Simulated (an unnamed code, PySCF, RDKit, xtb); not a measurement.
**Solving C3NaSe, step by step**

Given the formula C3NaSe (odd number of electrons) and nothing else, which arrangement of the atoms is the most stable in the gas at 298.15 K, and what are its properties?

The funnel: GFN2-xTB relaxations, single points with a density functional, relaxations at B3LYP-D3(BJ)/def2-SVP, harmonic vibrations, and a last energy at a higher level. All values are calculated.

6 further runs of the same task are left out: 2 that didn't finish, 4 set aside as unsound or not needed.

## (1) Drawing up candidates

A program enumerates the bonding patterns with one Lewis structure each (two rings at most, one unusual centre or charged pair), with their diastereomers. O–O, O–halogen and N–halogen bonds and N–N–N chains are not drawn. That gives 18 candidates.

c022 [C]=C1[Se][C]1[Na]; c088 [C]=[C]([Na])[C]=[Se]; c272 [Na][C@]12[C]=C1[Se]2; c289 [C+]1=C2[Se][C]2[Na-]1; c352 [C]1=[C]2[Na-][C+]1[Se]2; c506 [Na][C]1=C2[C]=[Se@]12; c509 [C]#C[C]([Na])=[Se]; c511 [Na][C]1=C2[Se][C]12; c524 [C]#[C][Na-][C+]=[Se]; c532 [C]#[Se]C#[C][Na]; c650 [Na][C]#C[C]=[Se]; c689 [Se]c1[c]2[c+]1[Na-]2; c703 [C]#C[C]1=[Se+][Na-]1; c732 [Se]=[C][C]1=[C+][Na-]1; c810 [C]1=[C]2[Na-][C+]2[Se]1; c950 [C]1=[C]2[Na-][Se+]=C12; c956 [C]#C[Se]#[C][Na]; c990 [C]#CC#[Se][Na].

Candidates are built by distance geometry, with a force field where one applies, in up to four conformers (letters a to d). 16 starts with atoms placed at random are added, to find patterns that the rules miss.

## (2) Cheap relaxation of all starts

All 53 starts are relaxed the same way. One of them, c511a (enumerated, embedded by distance geometry and UFF), in full:

The input, start.xyz:

```xyz
5
c511a
C     -0.956986    -1.851928     0.276914
C     -0.062059    -1.140844     1.136057
C      0.406226    -2.045150     0.210161
Na    -2.969602    -2.729484    -0.153869
Se     0.271528    -0.682617    -0.870397
```

Started as:

```
$ xtb start.xyz --gfn 2 --opt --uhf 1
```

The log of the run (excerpt; [...] marks lines left out):

```text
* xtb version 6.7.1
[...]
          :  # basis functions                  26          :
[...]
          :  # electrons                        19          :
[...]
          :  Hamiltonian                  GFN2-xTB          :
[...]
          :  net charge                          0          :
          :  unpaired electrons                  1          :
[...]
   *** convergence criteria satisfied after 19 iterations ***
[...]
   *** GEOMETRY OPTIMIZATION CONVERGED AFTER 47 ITERATIONS ***
[...]
   *** convergence criteria satisfied after 3 iterations ***
[...]
         ::                     SUMMARY                     ::
         :::::::::::::::::::::::::::::::::::::::::::::::::::::
         :: total energy              -9.593811472762 Eh    ::
         :: gradient norm              0.000089216932 Eh/a0 ::
         :: HOMO-LUMO gap              1.512101403332 eV    ::
         ::.................................................::
         :: SCC energy                -9.670163336853 Eh    ::
         :: -> isotropic ES            0.033648456634 Eh    ::
         :: -> anisotropic ES         -0.000630695974 Eh    ::
         :: -> anisotropic XC          0.001586580158 Eh    ::
         :: -> dispersion             -0.003029608210 Eh    ::
         :: repulsion energy           0.076351864091 Eh    ::
         :: add. restraining           0.000000000000 Eh    ::
         :: total charge               0.000000000000 e     ::
         :::::::::::::::::::::::::::::::::::::::::::::::::::::
[...]
        10        1.0000           -0.3139501              -8.5430 (HOMO)
        11                         -0.2583814              -7.0309 (LUMO)
[...]
          | TOTAL ENERGY               -9.593811472762 Eh   |
          | GRADIENT NORM               0.000089216932 Eh/α |
          | HOMO-LUMO GAP               1.512101403332 eV   |
           -------------------------------------------------
[...]
```

## (3) What the search left

52 of the 53 relaxations converged; 42 ended on a minimum already found. 10 distinct structures remain:

```tsv
label	start	SMILES after	spin	energy (kcal/mol)	note
c732a	drawn and random	[Na][C][C][C][Se] ‡	doublet	0.0	bonds changed
c689c	drawn and random	[Se][C]1[C]2[Na][C]12 ‡	doublet	10.4	
c950a	drawn	[C]1[C]2[Na][Se][C]12 ‡	doublet	16.0	bonds changed
c810b	drawn and random	[Se]1[C]2[C]3[C]1[Na]23 ‡	doublet	40.7	bonds changed
c272b	drawn and random	[Na]12[C]34[Se]5[C]13[C]254 ‡	doublet	41.5	bonds changed
c506a	drawn	[C]1[C]2[C]3[Na]2[Se]13 ‡	doublet	46.0	bonds changed
c250	random	[C]12[C]34[C]5[Na]13[Se]254 ‡	doublet	48.3	
c837	random and drawn	[C]1[Se][C]2[C][Na]12 ‡	doublet	65.9	
c532b	drawn	[C]#[Se]C#[C][Na]	doublet	72.4	
c524a	drawn	[C][C][Na][C][Se] ‡	doublet	80.2
```

‡ marks the bonded skeleton alone, with all bonds drawn single: no Lewis structure was assigned that passes a check against the bond lengths.

GFN2-xTB has no spin polarisation, so it can't rank spin states and is rough for open shells.

## (4) Single points on the low minima

A choice of the minima (the low ones first, few conformers of a pattern, up to a cap) and the lowest that fell apart get a single point at r2SCAN-D4/def2-SVP on the tight-binding geometry, and one at HF/STO-3G for comparison. The first, c732a:

The input, input.yaml:

```yaml
crystal:
  periodic: [false, false, false]
  atoms:
    - {symbol: C, position_ang: [-1.903685, -1.801707, 0.653097]}
    - {symbol: C, position_ang: [-0.699198, -1.765726, 0.168729]}
    - {symbol: C, position_ang: [0.480754, -1.800577, -0.261087]}
    - {symbol: Na, position_ang: [2.266577, -1.140736, -1.375875]}
    - {symbol: Se, position_ang: [-3.454416, -1.959517, 1.349100]}
basis:
  gaussian: {orbitals: def2-SVP}
magnetization: {spin_polarized: true, initial_magnetization: 1}
hamiltonian: {xc: {name: r2SCAN}, dispersion: d4}
scf: {lower_state_search: "off"}
```

Started as:

```
$ dft run input.yaml --threads 2 --pin off --max-ram 4350MiB --events-out events.jsonl --progress --plain --runs-dir runs
```

The log of the run (excerpt; [...] marks lines left out):

```text
Warning: RAYON_NUM_THREADS=2 ignored (pool sized by the plan → 2); use --threads N
Functional definition: r2SCAN
  name "r2SCAN"
[...]
995 factors; their error is unknown
[...]
mean field -72858.57202036 eV, -2677.5031364344 hartree, gradient 3.0e-6 eV, S^2 0.766802; 0 other end points of the search recorded, 0 dependent functions left out
reference -72858.57204074 eV, -2677.5031371834 hartree; 32, 31 occupied and 57, 58 virtual orbitals, 995 factors
Total energy: -72858.60199729 eV, -2677.5042380661 hartree
Checks for a lower state left out: stability, starts, cluster_reference, orbital_swaps, neighbouring_geometries, increment
```

It took 6.9 s on 2 threads of Arm Neoverse V2, shared host.

Relative energies in kcal/mol, each column from its lowest structure that stays in one piece:

```tsv
label	SMILES	spin	GFN2-xTB	HF/STO-3G	r2SCAN-D4/def2-SVP
c732a	[Na][C][C][C][Se] ‡	doublet	0.0	0.0	0.0
c950a	[C]1[C]2[Na][Se][C]12 ‡	doublet	16.0	19.1	4.8
c689c	[Se][C]1[C]2[Na][C]12 ‡	doublet	10.4	33.5	13.6
c810b	[Se]1[C]2[C]3[C]1[Na]23 ‡	doublet	40.7	98.6	76.5
```

‡ marks the bonded skeleton alone, with all bonds drawn single: no Lewis structure was assigned that passes a check against the bond lengths.

## (5) Patterns that tight binding lost

Some ordinary bonding patterns rearranged or fell apart under GFN2-xTB. Their starts are relaxed at r2SCAN-D4/def2-SVP instead (label ending in r). The first, c272ar:

The input, input.yaml:

```yaml
crystal:
  periodic: [false, false, false]
  atoms:
    - symbol: C
      position_ang: [-0.592816, -2.073910, 0.048623]
    - symbol: C
      position_ang: [0.615606, -1.495241, -0.175033]
    - symbol: C
      position_ang: [-0.395123, -0.865792, 0.654501]
    - symbol: Na
      position_ang: [-2.064800, -2.992205, 1.427393]
    - symbol: Se
      position_ang: [-1.039039, -1.111360, -1.352491]
basis:
  gaussian:
    orbitals: def2-SVP
magnetization:
  spin_polarized: true
  initial_magnetization: 1
hamiltonian:
  xc: r2scan
  dispersion: d4
relax:
  f_tol: 0.01
```

Started as:

```
$ dft run input.yaml --threads 2 --pin off --max-ram 4350MiB --events-out events.jsonl --progress --plain --runs-dir runs
```

The log of the run (excerpt; [...] marks lines left out):

```text
Warning: RAYON_NUM_THREADS=2 ignored (pool sized by the plan → 2); use --threads N
[...]
[... 2 set-up lines as earlier in the session ...]
[...]
995 factors; their error is unknown
[...]
mean field -72853.87180967 eV, -2677.3304068774 hartree, gradient 3.9e-5 eV, S^2 0.757900; 4 other end points of the search recorded, 0 dependent functions left out
[...]
reference -72853.87183529 eV, -2677.3304078188 hartree; 32, 31 occupied and 57, 58 virtual orbitals, 995 factors
[...]
Atom 0 at    -0.158602    -2.494009    -0.006480 Å, force     0.000016     0.003345     0.001199 eV/Å
Atom 1 at     0.527997    -1.277016    -0.226166 Å, force     0.001177    -0.001371     0.000972 eV/Å
Atom 2 at    -0.445136    -1.050817     0.775037 Å, force     0.000088    -0.002235    -0.001494 eV/Å
Atom 3 at    -2.156585    -2.615985     1.262277 Å, force     0.000373     0.000226    -0.000471 eV/Å
Atom 4 at    -1.243845    -1.100682    -1.201674 Å, force    -0.001654     0.000036    -0.000206 eV/Å
Dipole moment:    -1.272742    -0.634642     0.705491 e Å
```

Run time: 73 s. Hardware: 2 threads of Arm Neoverse V2, shared host.

Energies at r2SCAN-D4/def2-SVP after that relaxation, from the lowest structure of the screen (which was not relaxed at this level):

```tsv
label	SMILES	spin	energy (kcal/mol)
c272ar	[Na]1[C]23[C]4[Se]2[C]143 ‡	doublet	67.5
c509ar	[C]1[Se][Na]2[C][C]12 ‡	doublet	0.8
```

‡ marks the bonded skeleton alone, with all bonds drawn single: no Lewis structure was assigned that passes a check against the bond lengths.

## (6) Third filter: density-functional geometries

4 candidates are relaxed at B3LYP-D3(BJ)/def2-SVP (chosen among the lowest in one piece). The first, c732a:

The input, input.yaml:

```yaml
crystal:
  periodic: [false, false, false]
  atoms:
    - {symbol: C, position_ang: [-1.903685, -1.801707, 0.653097]}
    - {symbol: C, position_ang: [-0.699198, -1.765726, 0.168729]}
    - {symbol: C, position_ang: [0.480754, -1.800577, -0.261087]}
    - {symbol: Na, position_ang: [2.266577, -1.140736, -1.375875]}
    - {symbol: Se, position_ang: [-3.454416, -1.959517, 1.349100]}
basis:
  gaussian:
    orbitals: def2-SVP
magnetization:
  spin_polarized: true
  initial_magnetization: 1
hamiltonian:
  xc: {name: B3LYP}
  dispersion: d3bj
relax:
  f_tol: 0.003
```

Started as:

```
$ dft run input.yaml --threads 2 --pin off --max-ram 4350MiB --events-out events.jsonl --progress --plain --runs-dir runs
```

The log of the run:

```text
Warning: RAYON_NUM_THREADS=2 ignored (pool sized by the plan → 2); use --threads N
The last accepted step is kept in runs//last_step.txt (removed where the run ends without a failure and the disk answers)
Functional definition: B3LYP
  name "B3LYP"
  parameter a0 = 0.2
  parameter ax = 0.72
  parameter ac = 0.81
  exchange = (1 - a0 - ax)*slater_x + ax*b88_x + a0*exact_x
  correlation = (1 - ac)*vwn_rpa_c + ac*lyp_c
968 factors; integrals over basis functions are off by at most 3.5e-4 eV
mean field evaluation 1: about -72843.5752 eV, gradient 5.4e1 eV
mean field evaluation 2: about -72688.8503 eV, gradient 1.3e2 eV
mean field evaluation 4: about -72854.9871 eV, gradient 3.7e1 eV
mean field evaluation 8: about -72862.5374 eV, gradient 3.8e-1 eV
mean field evaluation 16: about -72862.5672 eV, gradient 5.9e-3 eV
mean field evaluation 32: about -72862.5673 eV, gradient 2.0e-5 eV
mean field evaluation 64: about -72862.5343 eV, gradient 6.9e-1 eV
mean field -72862.56727266 eV, -2677.6499592484 hartree, gradient 6.9e-6 eV, S^2 0.764228; 8 other end points of the search recorded, 0 dependent functions left out
the calculation of the forces begins
reference -72862.56753092 eV, -2677.6499687394 hartree; 32, 31 occupied and 57, 58 virtual orbitals, 968 factors
relax step   1: F+E_penalty+E_count = -72862.79848350 eV  Δ(F+E_penalty+E_count) = +0.000e0 eV  max|allowed force component| = 1.332e0 eV/Å  Δτ_max = 0.0000 Å  (212 SCF iters, accepted)
these checks for a lower state are left out or cut short: starts, cluster_reference, orbital_swaps, neighbouring_geometries, increment
968 factors; integrals over basis functions are off by at most 3.8e-4 eV
mean field -72862.60197254 eV, -2677.6512344452 hartree, gradient 2.4e-8 eV, S^2 0.765580; 0 other end points of the search recorded, 0 dependent functions left out
the calculation of the forces begins
reference -72862.60223205 eV, -2677.6512439822 hartree; 32, 31 occupied and 57, 58 virtual orbitals, 968 factors
relax step   2: F+E_penalty+E_count = -72862.83083767 eV  Δ(F+E_penalty+E_count) = -3.235e-2 eV  max|allowed force component| = 1.761e-1 eV/Å  Δτ_max = 0.0439 Å  (118 SCF iters, accepted)
these checks for a lower state are left out or cut short: starts, cluster_reference, orbital_swaps, neighbouring_geometries, increment
968 factors; integrals over basis functions are off by at most 3.8e-4 eV
mean field evaluation 96: about -72862.6083 eV, gradient 1.0e-5 eV
mean field -72862.60827496 eV, -2677.6514660552 hartree, gradient 4.1e-6 eV, S^2 0.766083; 0 other end points of the search recorded, 0 dependent functions left out
the calculation of the forces begins
reference -72862.60853536 eV, -2677.6514756245 hartree; 32, 31 occupied and 57, 58 virtual orbitals, 968 factors
relax step   3: F+E_penalty+E_count = -72862.83625696 eV  Δ(F+E_penalty+E_count) = -5.419e-3 eV  max|allowed force component| = 1.408e-1 eV/Å  Δτ_max = 0.0273 Å  (70 SCF iters, accepted)
[... 5 lines left out ...]
relax step   4: F+E_penalty+E_count = -72862.84740962 eV  Δ(F+E_penalty+E_count) = -1.115e-2 eV  max|allowed force component| = 1.328e-1 eV/Å  Δτ_max = 0.1550 Å  (132 SCF iters, accepted)
[... 6 lines left out ...]
relax step   5: F+E_penalty+E_count = -72862.84835335 eV  Δ(F+E_penalty+E_count) = -9.437e-4 eV  max|allowed force component| = 1.807e-2 eV/Å  Δτ_max = 0.0380 Å  (141 SCF iters, accepted)
[... 6 lines left out ...]
relax step   6: F+E_penalty+E_count = -72862.84863841 eV  Δ(F+E_penalty+E_count) = -2.851e-4 eV  max|allowed force component| = 2.153e-2 eV/Å  Δτ_max = 0.0502 Å  (276 SCF iters, accepted)
[... 6 lines left out ...]
relax step   7: F+E_penalty+E_count = -72862.84869336 eV  Δ(F+E_penalty+E_count) = -5.495e-5 eV  max|allowed force component| = 9.033e-3 eV/Å  Δτ_max = 0.0062 Å  (250 SCF iters, accepted)
these checks for a lower state are left out or cut short: starts, cluster_reference, orbital_swaps, neighbouring_geometries, increment
968 factors; integrals over basis functions are off by at most 3.2e-4 eV
mean field evaluation 224: about -72862.6214 eV, gradient 3.1e-5 eV
mean field -72862.62141204 eV, -2677.6519488340 hartree, gradient 1.7e-10 eV, S^2 0.766454; 0 other end points of the search recorded, 0 dependent functions left out
the calculation of the forces begins
reference -72862.62167556 eV, -2677.6519585182 hartree; 32, 31 occupied and 57, 58 virtual orbitals, 968 factors
relax step   8: F+E_penalty+E_count = -72862.84870635 eV  Δ(F+E_penalty+E_count) = -1.299e-5 eV  max|allowed force component| = 2.158e-3 eV/Å  Δτ_max = 0.0030 Å  (354 SCF iters, accepted)
968 factors; integrals over basis functions are off by at most 3.2e-4 eV
mean field evaluation 256: about -72862.6213 eV, gradient 3.4e-2 eV
mean field evaluation 288: about -72862.6214 eV, gradient 2.5e-4 eV
mean field evaluation 320: about -72862.6214 eV, gradient 2.9e-9 eV
mean field evaluation 352: about -72862.6195 eV, gradient 2.1e-1 eV
mean field -72862.62141204 eV, -2677.6519488340 hartree, gradient 3.8e-10 eV, S^2 0.766454; 9 other end points of the search recorded, 0 dependent functions left out
the calculation of the forces begins
reference -72862.62167556 eV, -2677.6519585182 hartree; 32, 31 occupied and 57, 58 virtual orbitals, 968 factors
Total energy: -72862.84896987 eV, -2677.6603114298 hartree
Atom 0 at    -1.919983    -1.852612     0.694032 Å, force    -0.002158    -0.000169     0.000118 eV/Å
Atom 1 at    -0.740186    -1.704008     0.144044 Å, force     0.000308    -0.000704    -0.001100 eV/Å
Atom 2 at     0.408877    -1.559434    -0.391489 Å, force     0.000842     0.001165     0.000697 eV/Å
Atom 3 at     2.412921    -1.304509    -1.325014 Å, force     0.000068    -0.000372    -0.000073 eV/Å
Atom 4 at    -3.471596    -2.047700     1.412390 Å, force     0.000940     0.000080     0.000358 eV/Å
Dipole moment:     2.078063     0.263664    -0.968066 e Å
```

Wall time 4.2 min (2 threads of Arm Neoverse V2, shared host).

Energy change by step (eV): 0.0000, -0.0324, -0.0378, -0.0489, -0.0499, -0.0502, -0.0502, -0.0502.

After the run. Bond lengths: C1–C2 1.310 Å, C2–C3 1.276 Å, C3–Na4 2.225 Å, C1–Se5 1.721 Å. Angles: C1–C2–C3 180.0°, C2–C1–Se5 179.9°, C2–C3–Na4 179.9°.

## (7) After refinement

```tsv
label	spin	r2SCAN-D4/def2-SVP (kcal/mol)	B3LYP-D3(BJ)/def2-SVP, relaxed (kcal/mol)	time
c732a	doublet	0.0	0.0	4.2 min
c509ar	doublet	0.8	2.6	27 s
c950a	doublet	4.8	7.2	25 s
c689c	doublet	13.6	17.1	21 s
```

c732a: Bond lengths: C1–C2 1.310 Å, C2–C3 1.276 Å, C3–Na4 2.225 Å, C1–Se5 1.721 Å. Angles: C1–C2–C3 180.0°, C2–C1–Se5 179.9°, C2–C3–Na4 179.9°.

c509ar: Bond lengths: C1–C2 1.282 Å, C2–C3 1.329 Å, C1–Na4 2.552 Å, C2–Na4 2.438 Å, C3–Se5 1.763 Å, Na4–Se5 3.031 Å. Angles: C1–C2–C3 169.4°, C1–C2–Na4 80.1°, C3–C2–Na4 89.3°, C2–C1–Na4 70.3°, C2–C3–Se5 142.7°, C1–Na4–C2 29.7°, C1–Na4–Se5 93.4°, C2–Na4–Se5 63.8°, C3–Se5–Na4 64.1°.

c950a: Bond lengths: C1–C2 1.355 Å, C1–C3 1.386 Å, C2–C3 1.464 Å, C2–Na4 2.368 Å, C3–Se5 1.801 Å, Na4–Se5 2.870 Å. Angles: C1–C2–C3 58.7°, C1–C2–Na4 142.9°, C3–C2–Na4 84.1°, C2–C1–C3 64.6°, C1–C3–C2 56.7°, C1–C3–Se5 163.1°, C2–C3–Se5 140.2°, C2–Na4–Se5 71.1°, C3–Se5–Na4 64.6°.

c689c: Bond lengths: C1–C2 1.420 Å, C1–C3 1.420 Å, C2–C3 1.381 Å, C2–Na4 2.318 Å, C3–Na4 2.318 Å, C1–Se5 1.768 Å. Angles: C1–C2–C3 60.9°, C1–C2–Na4 133.6°, C3–C2–Na4 72.7°, C2–C1–C3 58.2°, C2–C1–Se5 150.9°, C3–C1–Se5 150.9°, C1–C3–C2 60.9°, C1–C3–Na4 133.6°, C2–C3–Na4 72.7°, C2–Na4–C3 34.7°.

## (8) Harmonic analysis of the finalists

The lowest few in one piece go on as finalists (c689c drops out). Harmonic vibrations at B3LYP-D3(BJ)/def2-SVP test each finalist and give the zero-point energy and the thermal terms. The first, c732a:

The input, input.yaml:

```yaml
crystal:
  periodic: [false, false, false]
  atoms:
    - symbol: C
      position_ang: [0.000000, 0.000000, -1.397374]
    - symbol: C
      position_ang: [0.000000, 0.000000, -0.087225]
    - symbol: C
      position_ang: [0.000000, 0.000000, 1.188723]
    - symbol: Na
      position_ang: [0.000000, 0.000000, 3.414176]
    - symbol: Se
      position_ang: [0.000000, 0.000000, -3.118300]
basis:
  gaussian:
    orbitals: def2-SVP
scf:
  lower_state_search: off
hamiltonian:
  xc: {name: B3LYP}
  dispersion: d3bj
magnetization:
  spin_polarized: true
  initial_magnetization: 1
phonons: {}
```

Started as:

```
$ dft run input.yaml --threads 2 --pin off --max-ram 4350MiB --events-out events.jsonl --progress --plain --runs-dir runs
```

The log of the run (excerpt; [...] marks lines left out):

```text
Warning: RAYON_NUM_THREADS=2 ignored (pool sized by the plan → 2); use --threads N
[... 2 set-up lines as earlier in the session ...]
[...]
967 factors; integrals over basis functions are off by at most 5.8e-4 eV
[...]
mean field -72862.62141231 eV, -2677.6519488436 hartree, gradient 3.1e-6 eV, S^2 0.766454; 0 other end points of the search recorded, 0 dependent functions left out
[...]
Atom 3 at     0.000000     0.000000     3.414176 Å, force    -0.000000    -0.000000     0.000057 eV/Å
Atom 4 at     0.000000     0.000000    -3.118300 Å, force    -0.000000     0.000000     0.000557 eV/Å
Dipole moment:    -0.000000     0.000000     2.307593 e Å
Vibrations: 39.14 63.08 116.73 240.96 272.77 411.58 528.48 614.93 1480.24 1941.16 cm⁻¹, zero-point energy 0.353918 eV
Checks for a lower state left out: stability, starts, cluster_reference, orbital_swaps, neighbouring_geometries, increment
```

It took 53 s on 2 threads of Arm Neoverse V2, shared host.

## (9) Thermal terms of the finalists

At 298.15 K and 1 atm, ideal gas, rigid rotor and harmonic oscillator:

```tsv
label	SMILES	spin	point group	lowest mode (cm⁻¹)	zero-point (kcal/mol)	G − E (kcal/mol)
c732a	[Na][C]#C[C]=[Se]	doublet	C∞v	39	8.2	-11.3
c509ar	[C]1[Se][Na]2[C][C]12 ‡	doublet	Cs	108	7.7	-12.3
c950a	[C]1[C]2[Na][Se][C]12 ‡	doublet	Cs	153	8.1	-11.5
```

‡ marks the bonded skeleton alone, with all bonds drawn single: no Lewis structure was assigned that passes a check against the bond lengths.

## (10) The final energy

Each finalist gets a single point at CCSD(T)/def2-SVP + MP2/def2-TZVPP - MP2/def2-SVP.

c732a, CCSD(T)/def2-SVP:

The input, input.yaml:

```yaml
crystal:
  periodic: [false, false, false]
  atoms:
    - {symbol: C, position_ang: [0.000000, 0.000000, -1.397374]}
    - {symbol: C, position_ang: [0.000000, 0.000000, -0.087225]}
    - {symbol: C, position_ang: [0.000000, 0.000000, 1.188723]}
    - {symbol: Na, position_ang: [0.000000, 0.000000, 3.414176]}
    - {symbol: Se, position_ang: [0.000000, 0.000000, -3.118300]}
basis:
  gaussian: {orbitals: def2-SVP}
scf: {omitted_lower_state_checks: [cluster_reference]}
magnetization: {spin_polarized: true, initial_magnetization: 1}
correlation: {method: ccsd_t, frozen_orbitals: {C: 1, Na: 1, Se: 9}}
total_charge: 0
```

Started as:

```
$ dft run input.yaml --threads 2 --pin off --max-ram 4350MiB --events-out events.jsonl --progress --plain --runs-dir runs
```

The log of the run (excerpt; [...] marks lines left out):

```text
Warning: RAYON_NUM_THREADS=2 ignored (pool sized by the plan → 2); use --threads N
Functional definition: HF
  name "HF"
[...]
878 factors; integrals over basis functions are off by at most 1.3e-3 eV
[...]
mean field -72783.64267264 eV, -2674.7495336945 hartree, gradient 3.8e-6 eV, S^2 1.541068; 9 other end points of the search recorded, 0 dependent functions left out
13 core orbitals not correlated: weight in the atoms' cores, before any rotation towards them, 1.000 or more for the frozen orbitals, at most 0.000 for the correlated occupied ones
reference -72783.64267264 eV, -2674.7495336945 hartree; 19, 18 occupied and 57, 58 virtual orbitals, 878 factors
second order -14.62248937 eV of doubles, -0.00000000 eV of singles
cycle   1  -14.70386228 eV  change   -8.1e-2 eV  update   1.5e-1
[...]
cycle  15  -15.86647836 eV  change   -1.0e-5 eV  update   1.5e-5
perturbative correction -0.78986528 eV, -0.0290270135 hartree
Total energy: -72800.29901627 eV, -2675.3616430331 hartree
Checks for a lower state left out: cluster_reference
```

It took 17 s on 2 threads of Arm Neoverse V2, shared host; peak memory 0.55 GiB.

(Part 1 of 2 ends here.)
